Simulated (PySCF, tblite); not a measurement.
# C₅H₈PSi radical: changes of charge, part 2 of 4

tblite 0.8.0 and PySCF 2.14.0. Atoms count from 0. The steps go on from the part before.

## 10. Single point (C₅H₈PSi radical): PBE0-D3(BJ)/ma-def2-SVP in N,N-dimethylformamide

Geometry: GFN2-xTB.

The job: settings as JSON, then the geometry in Å.

```
{"job": {"kind": "sp", "xc": "PBE0", "basis": "ma-def2-SVP", "d3": "d3bj", "grid": 2, "solvent": "N,N-dimethylformamide"}, "charge": 0, "multiplicity": 2}
C     -2.308062     0.908176     0.542676
C     -1.005788     0.269557     0.186052
C      0.216363     0.828683     0.444381
Si     1.504631    -0.301897    -0.242594
P      3.685114    -0.646438     0.039803
C      0.232496    -1.540639    -0.754358
C     -0.985074    -1.011449    -0.460442
H     -2.153633     1.861806     1.041360
H     -2.905196     1.075550    -0.354325
H     -2.880312     0.256335     1.203095
H      0.320414     1.795012     0.907393
H      3.751356     0.045516     1.239826
H      4.077981     0.473985    -0.680577
H      0.355332    -2.485395    -1.252501
H     -1.914448    -1.512825    -0.684704
```

The log of the run:

```text
final grid: 122872 points
cycle   1  E = -825.3113778788  dE = -7.927e-03  |g| = 1.600e-01  |ddm| = 1.625e+00
cycle   2  E = -825.3110558045  dE =  3.221e-04  |g| = 1.667e-01  |ddm| = 1.005e+00
cycle   3  E = -825.3286283812  dE = -1.757e-02  |g| = 1.825e-02  |ddm| = 4.968e-01
cycle   4  E = -825.3288490763  dE = -2.207e-04  |g| = 4.187e-03  |ddm| = 5.134e-02
cycle   5  E = -825.3288699624  dE = -2.089e-05  |g| = 2.757e-03  |ddm| = 1.677e-02
cycle   6  E = -825.3288778072  dE = -7.845e-06  |g| = 1.314e-03  |ddm| = 1.053e-02
cycle   7  E = -825.3288799659  dE = -2.159e-06  |g| = 5.721e-04  |ddm| = 5.329e-03
cycle   8  E = -825.3288804545  dE = -4.886e-07  |g| = 1.743e-04  |ddm| = 3.206e-03
cycle   9  E = -825.3288805237  dE = -6.915e-08  |g| = 7.815e-05  |ddm| = 1.526e-03
cycle  10  E = -825.3288805374  dE = -1.372e-08  |g| = 4.241e-05  |ddm| = 6.174e-04
cycle  11  E = -825.3288805400  dE = -2.647e-09  |g| = 1.755e-05  |ddm| = 2.295e-04
converged SCF energy = -825.3288805400
```

Wall time 37 s (1 thread of Arm Neoverse N1, shared host); peak memory 0.74 GiB.

## 11. Single point (C5H8PSi+, CC1=C[Si](=[PH2+])C=C1): PBE0-D3(BJ)/ma-def2-SVP in N,N-dimethylformamide

Geometry: GFN2-xTB.

The job: settings as JSON, then the geometry in Å.

```
{"job": {"kind": "sp", "xc": "PBE0", "basis": "ma-def2-SVP", "d3": "d3bj", "grid": 2, "solvent": "N,N-dimethylformamide"}, "charge": 1, "multiplicity": 1}
C     -2.360710     0.912606     0.497453
C     -1.038377     0.321569     0.220621
C      0.155827     0.871780     0.549584
Si     1.540474    -0.274409    -0.003908
P      3.722473    -0.707918    -0.066474
C      0.249816    -1.480801    -0.704503
C     -0.969410    -0.986644    -0.473522
H     -2.281954     1.880842     0.982454
H     -2.921457     1.018755    -0.432033
H     -2.937573     0.239440     1.133566
H      0.234996     1.820868     1.053308
H      4.056159     0.097475     1.029838
H      3.997937     0.299037    -1.000548
H      0.428599    -2.418302    -1.199984
H     -1.887611    -1.475291    -0.759331
```

The log of the run:

```text
final grid: 122872 points
cycle   1  E = -825.1439187873  dE = -7.479e-04  |g| = 2.572e-02  |ddm| = 8.983e-01
cycle   2  E = -825.1437693699  dE =  1.494e-04  |g| = 3.456e-02  |ddm| = 1.579e-01
cycle   3  E = -825.1441539879  dE = -3.846e-04  |g| = 7.054e-03  |ddm| = 8.985e-02
cycle   4  E = -825.1441669903  dE = -1.300e-05  |g| = 1.195e-03  |ddm| = 1.786e-02
cycle   5  E = -825.1441674900  dE = -4.997e-07  |g| = 4.087e-04  |ddm| = 5.191e-03
cycle   6  E = -825.1441675595  dE = -6.949e-08  |g| = 2.190e-04  |ddm| = 1.703e-03
cycle   7  E = -825.1441675738  dE = -1.432e-08  |g| = 4.484e-05  |ddm| = 5.009e-04
cycle   8  E = -825.1441675756  dE = -1.733e-09  |g| = 4.329e-05  |ddm| = 2.117e-04
converged SCF energy = -825.1441675756
```

Run time: 19 s. Hardware: 1 thread of Arm Neoverse N1, shared host; peak memory 0.74 GiB.

## 12. Single point (C5H8PSi radical): PBE0-D3(BJ)/ma-def2-SVP in acetonitrile

Geometry: GFN2-xTB.

The job: settings as JSON, then the geometry in Å.

```
{"job": {"kind": "sp", "xc": "PBE0", "basis": "ma-def2-SVP", "d3": "d3bj", "grid": 2, "solvent": "acetonitrile"}, "charge": 0, "multiplicity": 2}
C     -2.308062     0.908176     0.542676
C     -1.005788     0.269557     0.186052
C      0.216363     0.828683     0.444381
Si     1.504631    -0.301897    -0.242594
P      3.685114    -0.646438     0.039803
C      0.232496    -1.540639    -0.754358
C     -0.985074    -1.011449    -0.460442
H     -2.153633     1.861806     1.041360
H     -2.905196     1.075550    -0.354325
H     -2.880312     0.256335     1.203095
H      0.320414     1.795012     0.907393
H      3.751356     0.045516     1.239826
H      4.077981     0.473985    -0.680577
H      0.355332    -2.485395    -1.252501
H     -1.914448    -1.512825    -0.684704
```

The log of the run:

```text
final grid: 122872 points
cycle   1  E = -825.3113492319  dE = -7.917e-03  |g| = 1.600e-01  |ddm| = 1.625e+00
cycle   2  E = -825.3110180673  dE =  3.312e-04  |g| = 1.669e-01  |ddm| = 1.007e+00
cycle   3  E = -825.3286159965  dE = -1.760e-02  |g| = 1.826e-02  |ddm| = 4.973e-01
cycle   4  E = -825.3288367882  dE = -2.208e-04  |g| = 4.189e-03  |ddm| = 5.135e-02
cycle   5  E = -825.3288576852  dE = -2.090e-05  |g| = 2.758e-03  |ddm| = 1.677e-02
cycle   6  E = -825.3288655322  dE = -7.847e-06  |g| = 1.314e-03  |ddm| = 1.053e-02
cycle   7  E = -825.3288676925  dE = -2.160e-06  |g| = 5.727e-04  |ddm| = 5.330e-03
cycle   8  E = -825.3288681818  dE = -4.893e-07  |g| = 1.743e-04  |ddm| = 3.208e-03
cycle   9  E = -825.3288682510  dE = -6.920e-08  |g| = 7.820e-05  |ddm| = 1.526e-03
cycle  10  E = -825.3288682647  dE = -1.374e-08  |g| = 4.244e-05  |ddm| = 6.179e-04
cycle  11  E = -825.3288682673  dE = -2.648e-09  |g| = 1.756e-05  |ddm| = 2.297e-04
converged SCF energy = -825.3288682673
```

It took 36 s on 1 thread of Arm Neoverse N1, shared host; peak memory 0.74 GiB.

## 13. Single point (C5H8PSi+, CC1=C[Si](=[PH2+])C=C1): PBE0-D3(BJ)/ma-def2-SVP in acetonitrile

Geometry: GFN2-xTB.

The job: settings as JSON, then the geometry in Å.

```
{"job": {"kind": "sp", "xc": "PBE0", "basis": "ma-def2-SVP", "d3": "d3bj", "grid": 2, "solvent": "acetonitrile"}, "charge": 1, "multiplicity": 1}
C     -2.360710     0.912606     0.497453
C     -1.038377     0.321569     0.220621
C      0.155827     0.871780     0.549584
Si     1.540474    -0.274409    -0.003908
P      3.722473    -0.707918    -0.066474
C      0.249816    -1.480801    -0.704503
C     -0.969410    -0.986644    -0.473522
H     -2.281954     1.880842     0.982454
H     -2.921457     1.018755    -0.432033
H     -2.937573     0.239440     1.133566
H      0.234996     1.820868     1.053308
H      4.056159     0.097475     1.029838
H      3.997937     0.299037    -1.000548
H      0.428599    -2.418302    -1.199984
H     -1.887611    -1.475291    -0.759331
```

The log of the run:

```text
final grid: 122872 points
cycle   1  E = -825.1438208134  dE = -7.449e-04  |g| = 2.569e-02  |ddm| = 8.967e-01
cycle   2  E = -825.1436713281  dE =  1.495e-04  |g| = 3.454e-02  |ddm| = 1.580e-01
cycle   3  E = -825.1440554302  dE = -3.841e-04  |g| = 7.045e-03  |ddm| = 8.981e-02
cycle   4  E = -825.1440684010  dE = -1.297e-05  |g| = 1.193e-03  |ddm| = 1.784e-02
cycle   5  E = -825.1440688984  dE = -4.974e-07  |g| = 4.075e-04  |ddm| = 5.164e-03
cycle   6  E = -825.1440689675  dE = -6.910e-08  |g| = 2.188e-04  |ddm| = 1.695e-03
cycle   7  E = -825.1440689818  dE = -1.429e-08  |g| = 4.482e-05  |ddm| = 4.996e-04
cycle   8  E = -825.1440689835  dE = -1.726e-09  |g| = 4.321e-05  |ddm| = 2.114e-04
converged SCF energy = -825.1440689835
```

Run time: 19 s. Hardware: 1 thread of Arm Neoverse N1, shared host; peak memory 0.74 GiB.

## 14. Single point (C5H8PSi+ (triplet)): PBE0-D3(BJ)/ma-def2-SVP

Geometry: GFN2-xTB, that of another charge or spin state.

The job: settings as JSON, then the geometry in Å.

```
{"job": {"kind": "sp", "xc": "PBE0", "basis": "ma-def2-SVP", "d3": "d3bj", "grid": 2}, "charge": 1, "multiplicity": 3}
C     -2.308062     0.908176     0.542676
C     -1.005788     0.269557     0.186052
C      0.216363     0.828683     0.444381
Si     1.504631    -0.301897    -0.242594
P      3.685114    -0.646438     0.039803
C      0.232496    -1.540639    -0.754358
C     -0.985074    -1.011449    -0.460442
H     -2.153633     1.861806     1.041360
H     -2.905196     1.075550    -0.354325
H     -2.880312     0.256335     1.203095
H      0.320414     1.795012     0.907393
H      3.751356     0.045516     1.239826
H      4.077981     0.473985    -0.680577
H      0.355332    -2.485395    -1.252501
H     -1.914448    -1.512825    -0.684704
```

The log of the run:

```text
coarse grid: 13640 points
cycle   1  E = -824.8967919472  dE =  1.130e+00  |g| = 2.113e-01  |ddm| = 6.849e+00
cycle   2  E = -824.8863086740  dE =  1.048e-02  |g| = 2.494e-01  |ddm| = 1.650e+00
cycle   3  E = -824.9261641061  dE = -3.986e-02  |g| = 6.001e-02  |ddm| = 8.969e-01
cycle   4  E = -824.9278581469  dE = -1.694e-03  |g| = 3.222e-02  |ddm| = 1.587e-01
cycle   5  E = -824.9284517366  dE = -5.936e-04  |g| = 1.124e-02  |ddm| = 8.166e-02
cycle   6  E = -824.9285303683  dE = -7.863e-05  |g| = 3.304e-03  |ddm| = 2.742e-02
cycle   7  E = -824.9285448147  dE = -1.445e-05  |g| = 1.245e-03  |ddm| = 1.571e-02
cycle   8  E = -824.9285487992  dE = -3.984e-06  |g| = 6.831e-04  |ddm| = 8.568e-03
final grid: 122872 points
cycle   9  E = -825.0301106169  dE = -2.274e-05  |g| = 4.837e-03  |ddm| = 8.119e-02
cycle  10  E = -825.0300998758  dE =  1.074e-05  |g| = 6.284e-03  |ddm| = 2.451e-02
cycle  11  E = -825.0301247387  dE = -2.486e-05  |g| = 8.273e-04  |ddm| = 1.406e-02
cycle  12  E = -825.0301251685  dE = -4.298e-07  |g| = 1.489e-04  |ddm| = 2.541e-03
cycle  13  E = -825.0301251923  dE = -2.381e-08  |g| = 7.861e-05  |ddm| = 5.734e-04
cycle  14  E = -825.0301252023  dE = -1.002e-08  |g| = 5.725e-05  |ddm| = 3.799e-04
cycle  15  E = -825.0301252075  dE = -5.157e-09  |g| = 3.005e-05  |ddm| = 3.020e-04
converged SCF energy = -825.0301252075
```

Run time: 34 s. Hardware: 1 thread of Arm Neoverse N1, shared host; peak memory 0.62 GiB.

## 15. Optimising the geometry with GFN2-xTB

This step treats C₅H₈PSi+ (triplet).

The job: settings as JSON, then the geometry in Å.

```
{"job": {"kind": "relax", "xc": "GFN2-xTB", "basis": "xTB"}, "charge": 1, "multiplicity": 3}
C     -2.291800     0.902100     0.537400
C     -1.016500     0.278200     0.163000
C      0.233800     0.821100     0.447600
Si     1.502100    -0.287300    -0.263200
P      3.681900    -0.650300     0.051100
C      0.221500    -1.542400    -0.763100
C     -0.984700    -1.005600    -0.471400
H     -2.142200     1.870800     1.046400
H     -2.896200     1.068700    -0.355600
H     -2.889700     0.253700     1.208400
H      0.313500     1.791000     0.900500
H      3.742900     0.038800     1.239700
H      4.066800     0.476300    -0.664000
H      0.362800    -2.487300    -1.261400
H     -1.921900    -1.495900    -0.684200
```

The log of the run:

```text
step      E/eV     max force
  0    -502.38138    2.222
  1    -502.48465    0.758
  2    -502.51223    0.434
  3    -502.52880    0.398
  4    -502.54114    0.382
  5    -502.55393    0.256
  6    -502.55923    0.233
  7    -502.56243    0.197
  8    -502.56523    0.144
  9    -502.56805    0.135
 10    -502.56998    0.118
 11    -502.57154    0.116
 12    -502.57311    0.129
 13    -502.57457    0.122
 14    -502.57557    0.090
 15    -502.57624    0.080
 16    -502.57688    0.063
 17    -502.57763    0.081
 18    -502.57845    0.072
 19    -502.57920    0.071
 20    -502.57989    0.085
 21    -502.58059    0.088
 22    -502.58133    0.072
 23    -502.58206    0.067
 24    -502.58264    0.064
 25    -502.58308    0.050
 26    -502.58348    0.054
 27    -502.58397    0.051
 28    -502.58457    0.069
 29    -502.58511    0.067
 30    -502.58545    0.050
 31    -502.58566    0.041
 32    -502.58586    0.041
 33    -502.58608    0.039
 34    -502.58627    0.029
 35    -502.58638    0.024
 36    -502.58645    0.022
 37    -502.58654    0.030
 38    -502.58665    0.030
 39    -502.58676    0.030
 40    -502.58686    0.027
 41    -502.58695    0.024
 42    -502.58707    0.029
 43    -502.58723    0.033
 44    -502.58738    0.029
 45    -502.58750    0.024
 46    -502.58761    0.030
 47    -502.58773    0.033
 48    -502.58785    0.027
 49    -502.58796    0.023
 50    -502.58805    0.024
 51    -502.58815    0.024
 52    -502.58829    0.034
 53    -502.58846    0.038
 54    -502.58860    0.031
 55    -502.58872    0.027
 56    -502.58883    0.029
 57    -502.58897    0.035
 58    -502.58913    0.033
 59    -502.58925    0.023
 60    -502.58931    0.020
 61    -502.58935    0.019
 62    -502.58939    0.016
 63    -502.58943    0.014
 64    -502.58945    0.012
 65    -502.58947    0.011
 66    -502.58948    0.008
 67    -502.55654    0.888
 68    -502.58131    0.437
 69    -502.59032    0.263
 70    -502.59142    0.150
 71    -502.59205    0.044
 72    -502.59213    0.030
 73    -502.59220    0.014
 74    -502.59222    0.013
 75    -502.59225    0.014
 76    -502.59228    0.014
 77    -502.59232    0.022
 78    -502.59237    0.019
 79    -502.59241    0.020
 80    -502.59246    0.021
 81    -502.59253    0.032
 82    -502.59267    0.042
 83    -502.59286    0.045
 84    -502.59302    0.033
 85    -502.59310    0.024
 86    -502.59317    0.028
 87    -502.59326    0.037
 88    -502.59341    0.045
 89    -502.59361    0.045
 90    -502.59382    0.042
 91    -502.59404    0.052
 92    -502.59432    0.068
 93    -502.59471    0.081
 94    -502.59520    0.081
 95    -502.59570    0.069
 96    -502.59618    0.069
 97    -502.59658    0.059
 98    -502.59508    0.202
 99    -502.59698    0.034
100    -502.59709    0.027
101    -502.59729    0.032
102    -502.59737    0.031
103    -502.59761    0.024
104    -502.59768    0.019
105    -502.59773    0.017
106    -502.59779    0.018
107    -502.59790    0.033
108    -502.59807    0.045
109    -502.59828    0.043
110    -502.59851    0.032
111    -502.59874    0.037
112    -502.59905    0.044
113    -502.59950    0.061
114    -502.59990    0.070
115    -502.59961    0.111
116    -502.60050    0.042
117    -502.60065    0.037
118    -502.60094    0.047
119    -502.60112    0.051
120    -502.60154    0.043
121    -502.60177    0.030
122    -502.60192    0.028
123    -502.60204    0.034
124    -502.60225    0.037
125    -502.60250    0.039
126    -502.60274    0.034
127    -502.60292    0.033
128    -502.60309    0.041
129    -502.60326    0.039
130    -502.60344    0.037
131    -502.60361    0.034
132    -502.60378    0.040
133    -502.60398    0.054
134    -502.60412    0.074
135    -502.60442    0.036
136    -502.60469    0.023
137    -502.60489    0.035
138    -502.60504    0.039
139    -502.60524    0.033
140    -502.60540    0.025
141    -502.60551    0.022
142    -502.60559    0.025
143    -502.60566    0.019
144    -502.60571    0.015
145    -502.60575    0.016
146    -502.60579    0.014
147    -502.60581    0.012
148    -502.60584    0.014
149    -502.60589    0.017
150    -502.60598    0.019
151    -502.60609    0.027
152    -502.60620    0.034
153    -502.60627    0.043
154    -502.60640    0.033
155    -502.60658    0.026
156    -502.60672    0.030
157    -502.60685    0.030
158    -502.60694    0.023
159    -502.60703    0.021
160    -502.60714    0.020
161    -502.60723    0.019
162    -502.60726    0.035
163    -502.60731    0.016
164    -502.60733    0.011
165    -502.60736    0.016
166    -502.60739    0.013
167    -502.60742    0.011
168    -502.60744    0.006
```

Step by step: (not every step is listed) (the energy doesn't fall at every step)

| step | energy from step 0 (eV) | largest force (eV/Å) |
| --- | --- | --- |
| 0 | 0.0000 | 2.2215 |
| 1 | -0.1033 | 0.7580 |
| 2 | -0.1309 | 0.4342 |
| 3 | -0.1474 | 0.3982 |
| 4 | -0.1598 | 0.3816 |
| 5 | -0.1726 | 0.2556 |
| 6 | -0.1779 | 0.2330 |
| 7 | -0.1811 | 0.1967 |
| 8 | -0.1839 | 0.1444 |
| 23 | -0.2007 | 0.0666 |
| 38 | -0.2053 | 0.0297 |
| 53 | -0.2071 | 0.0384 |
| 68 | -0.1999 | 0.4372 |
| 83 | -0.2115 | 0.0451 |
| 98 | -0.2137 | 0.2019 |
| 113 | -0.2181 | 0.0605 |
| 128 | -0.2217 | 0.0412 |
| 143 | -0.2243 | 0.0188 |
| 158 | -0.2256 | 0.0232 |
| 163 | -0.2259 | 0.0161 |
| 164 | -0.2260 | 0.0114 |
| 165 | -0.2260 | 0.0156 |
| 166 | -0.2260 | 0.0132 |
| 167 | -0.2260 | 0.0108 |
| 168 | -0.2261 | 0.0065 |

Distances of close pairs at the start and the end, largest changes first:

| bond | before (Å) | after (Å) | change (Å) |
| --- | --- | --- | --- |
| C5–C6 | 1.352 | 1.411 | +0.059 |
| C1–C2 | 1.392 | 1.434 | +0.042 |
| C2–Si3 | 1.828 | 1.870 | +0.042 |
| C1–C6 | 1.432 | 1.394 | -0.038 |
| P4–H11 | 1.375 | 1.399 | +0.024 |
| Si3–P4 | 2.232 | 2.215 | -0.017 |
| C0–H9 | 1.108 | 1.092 | -0.016 |
| C0–H7 | 1.104 | 1.092 | -0.012 |

The next job starts from the end point, and lists it.

## 16. Vibrational analysis with GFN2-xTB

The job: settings as JSON, then the geometry in Å.

```
{"job": {"kind": "ir", "xc": "GFN2-xTB", "basis": "xTB"}, "charge": 1, "multiplicity": 3}
C     -2.358341     0.915562     0.515275
C     -1.102763     0.224887     0.172792
C      0.172163     0.739547     0.581736
Si     1.557220    -0.355970    -0.032940
P      3.752280    -0.649339    -0.069152
C      0.275798    -1.458359    -0.794681
C     -1.022146    -0.955723    -0.564359
H     -2.351074     1.933343     0.119039
H     -3.224874     0.389271     0.125970
H     -2.454819     1.016121     1.598497
H      0.220558     1.642394     1.171146
H      3.961712    -0.227444     1.248184
H      4.035308     0.611720    -0.604299
H      0.420706    -2.369266    -1.349511
H     -1.902482    -1.455262    -0.935147
```

The log of the run:

```text
mode    cm-1     km/mol
  1      51.8     10.27
  2      57.7      1.35
  3      77.8      3.13
  4      80.8      3.70
  5     138.3      1.96
  6     216.5      0.08
  7     300.5      4.93
  8     336.0     10.49
  9     432.7     13.53
 10     539.5     21.73
 11     565.6     50.21
 12     605.5     10.07
 13     650.6      4.65
 14     673.6     44.99
 15     685.3      2.05
 16     792.3      0.77
 17     803.9      2.32
 18     850.0     15.03
 19     917.1      2.45
 20     964.2     21.47
 21     985.0     17.66
 22    1071.9      9.02
 23    1091.8     25.79
 24    1119.4      2.98
 25    1223.0      0.91
 26    1278.9     17.31
 27    1319.5      0.19
 28    1369.4    204.22
 29    1400.3     18.38
 30    1420.6     55.56
 31    1480.6     54.30
 32    2232.8     54.92
 33    2289.5     58.54
 34    2970.0      0.73
 35    2994.5     23.76
 36    3067.5      2.25
 37    3085.1      2.28
 38    3107.9      0.06
 39    3117.9      3.66
ZPE 277.324  H(298)-E 305.310  G(298)-E 183.922 kJ/mol  S 407.14 J/(mol K)
```

Which atoms move in the most intense modes:

| cm⁻¹ | km/mol | atoms |
| --- | --- | --- |
| 566 | 50.2 | H10 45 %, C2 27 %, H13 11 % |
| 674 | 45.0 | H11 51 %, H12 34 % |
| 1092 | 25.8 | H11 48 %, H12 48 % |
| 1369 | 204.2 | H7 34 %, H9 34 %, C0 19 % |
| 1421 | 55.6 | H8 26 %, H9 21 %, H7 20 %, C6 12 % |
| 1481 | 54.3 | C1 40 %, C6 23 % |
| 2233 | 54.9 | H11 49 %, H12 48 % |
| 2290 | 58.5 | H12 49 %, H11 48 % |

## 17. Single point (C₅H₈PSi radical): PBE0-D3(BJ)/ma-def2-SVP

Geometry: GFN2-xTB, that of another charge or spin state.

Settings changed since step 16:

```diff
@@ -1,2 +1,2 @@
-{"job": {"kind": "ir", "xc": "GFN2-xTB", "basis": "xTB"}, "charge": 1, "multiplicity": 3}
+{"job": {"kind": "sp", "xc": "PBE0", "basis": "ma-def2-SVP", "d3": "d3bj", "grid": 2}, "charge": 0, "multiplicity": 2}
 C     -2.358341     0.915562     0.515275
```

The log of the run:

```text
coarse grid: 13640 points
cycle   1  E = -825.1174677618  dE =  7.998e-01  |g| = 3.546e-01  |ddm| = 5.736e+00
cycle   2  E = -824.9353561317  dE =  1.821e-01  |g| = 6.322e-01  |ddm| = 2.248e+00
cycle   3  E = -825.1999543328  dE = -2.646e-01  |g| = 8.837e-02  |ddm| = 1.888e+00
cycle   4  E = -825.2038176749  dE = -3.863e-03  |g| = 5.026e-02  |ddm| = 2.682e-01
cycle   5  E = -825.2053611843  dE = -1.544e-03  |g| = 2.094e-02  |ddm| = 1.204e-01
cycle   6  E = -825.2056949465  dE = -3.338e-04  |g| = 6.491e-03  |ddm| = 5.300e-02
cycle   7  E = -825.2057807423  dE = -8.580e-05  |g| = 3.488e-03  |ddm| = 3.813e-02
cycle   8  E = -825.2057973959  dE = -1.665e-05  |g| = 1.905e-03  |ddm| = 1.728e-02
cycle   9  E = -825.2058001198  dE = -2.724e-06  |g| = 9.648e-04  |ddm| = 7.465e-03
final grid: 122872 points
cycle  10  E = -825.3081357122  dE = -2.132e-05  |g| = 5.381e-03  |ddm| = 8.436e-02
cycle  11  E = -825.3081152820  dE =  2.043e-05  |g| = 7.817e-03  |ddm| = 3.225e-02
cycle  12  E = -825.3081529095  dE = -3.763e-05  |g| = 9.990e-04  |ddm| = 1.988e-02
cycle  13  E = -825.3081534835  dE = -5.740e-07  |g| = 2.366e-04  |ddm| = 2.621e-03
cycle  14  E = -825.3081535295  dE = -4.593e-08  |g| = 1.302e-04  |ddm| = 8.427e-04
cycle  15  E = -825.3081535511  dE = -2.167e-08  |g| = 5.233e-05  |ddm| = 4.316e-04
cycle  16  E = -825.3081535671  dE = -1.596e-08  |g| = 3.938e-05  |ddm| = 4.766e-04
cycle  17  E = -825.3081535767  dE = -9.566e-09  |g| = 3.415e-05  |ddm| = 3.590e-04
converged SCF energy = -825.3081535767
```

Run time: 38 s. Hardware: 1 thread of Arm Neoverse N1, shared host; peak memory 0.62 GiB.

## 18. Single point (C₅H₈PSi+ (triplet)): PBE0-D3(BJ)/ma-def2-SVP

Geometry: GFN2-xTB.

Settings changed since step 17:

```diff
@@ -1,2 +1,2 @@
-{"job": {"kind": "sp", "xc": "PBE0", "basis": "ma-def2-SVP", "d3": "d3bj", "grid": 2}, "charge": 0, "multiplicity": 2}
+{"job": {"kind": "sp", "xc": "PBE0", "basis": "ma-def2-SVP", "d3": "d3bj", "grid": 2}, "charge": 1, "multiplicity": 3}
 C     -2.358341     0.915562     0.515275
```

The log of the run:

```text
coarse grid: 13640 points
cycle   1  E = -824.9010149897  dE =  1.016e+00  |g| = 2.186e-01  |ddm| = 5.728e+00
cycle   2  E = -824.8824882680  dE =  1.853e-02  |g| = 2.765e-01  |ddm| = 1.733e+00
cycle   3  E = -824.9327441575  dE = -5.026e-02  |g| = 6.426e-02  |ddm| = 7.937e-01
cycle   4  E = -824.9348740757  dE = -2.130e-03  |g| = 2.823e-02  |ddm| = 1.636e-01
cycle   5  E = -824.9353346926  dE = -4.606e-04  |g| = 1.050e-02  |ddm| = 8.053e-02
cycle   6  E = -824.9354048745  dE = -7.018e-05  |g| = 3.863e-03  |ddm| = 2.486e-02
cycle   7  E = -824.9354228219  dE = -1.795e-05  |g| = 1.466e-03  |ddm| = 1.471e-02
cycle   8  E = -824.9354278404  dE = -5.019e-06  |g| = 8.883e-04  |ddm| = 9.215e-03
final grid: 122872 points
cycle   9  E = -825.0375372654  dE = -2.334e-05  |g| = 4.699e-03  |ddm| = 5.945e-02
cycle  10  E = -825.0375255970  dE =  1.167e-05  |g| = 6.298e-03  |ddm| = 2.280e-02
cycle  11  E = -825.0375504611  dE = -2.486e-05  |g| = 8.802e-04  |ddm| = 1.304e-02
cycle  12  E = -825.0375509408  dE = -4.797e-07  |g| = 1.478e-04  |ddm| = 2.636e-03
cycle  13  E = -825.0375509609  dE = -2.009e-08  |g| = 9.488e-05  |ddm| = 5.016e-04
cycle  14  E = -825.0375509698  dE = -8.972e-09  |g| = 4.296e-05  |ddm| = 3.247e-04
converged SCF energy = -825.0375509698
```

Wall time 31 s (1 thread of Arm Neoverse N1, shared host); peak memory 0.62 GiB.

(Part 2 of 4 ends here.)
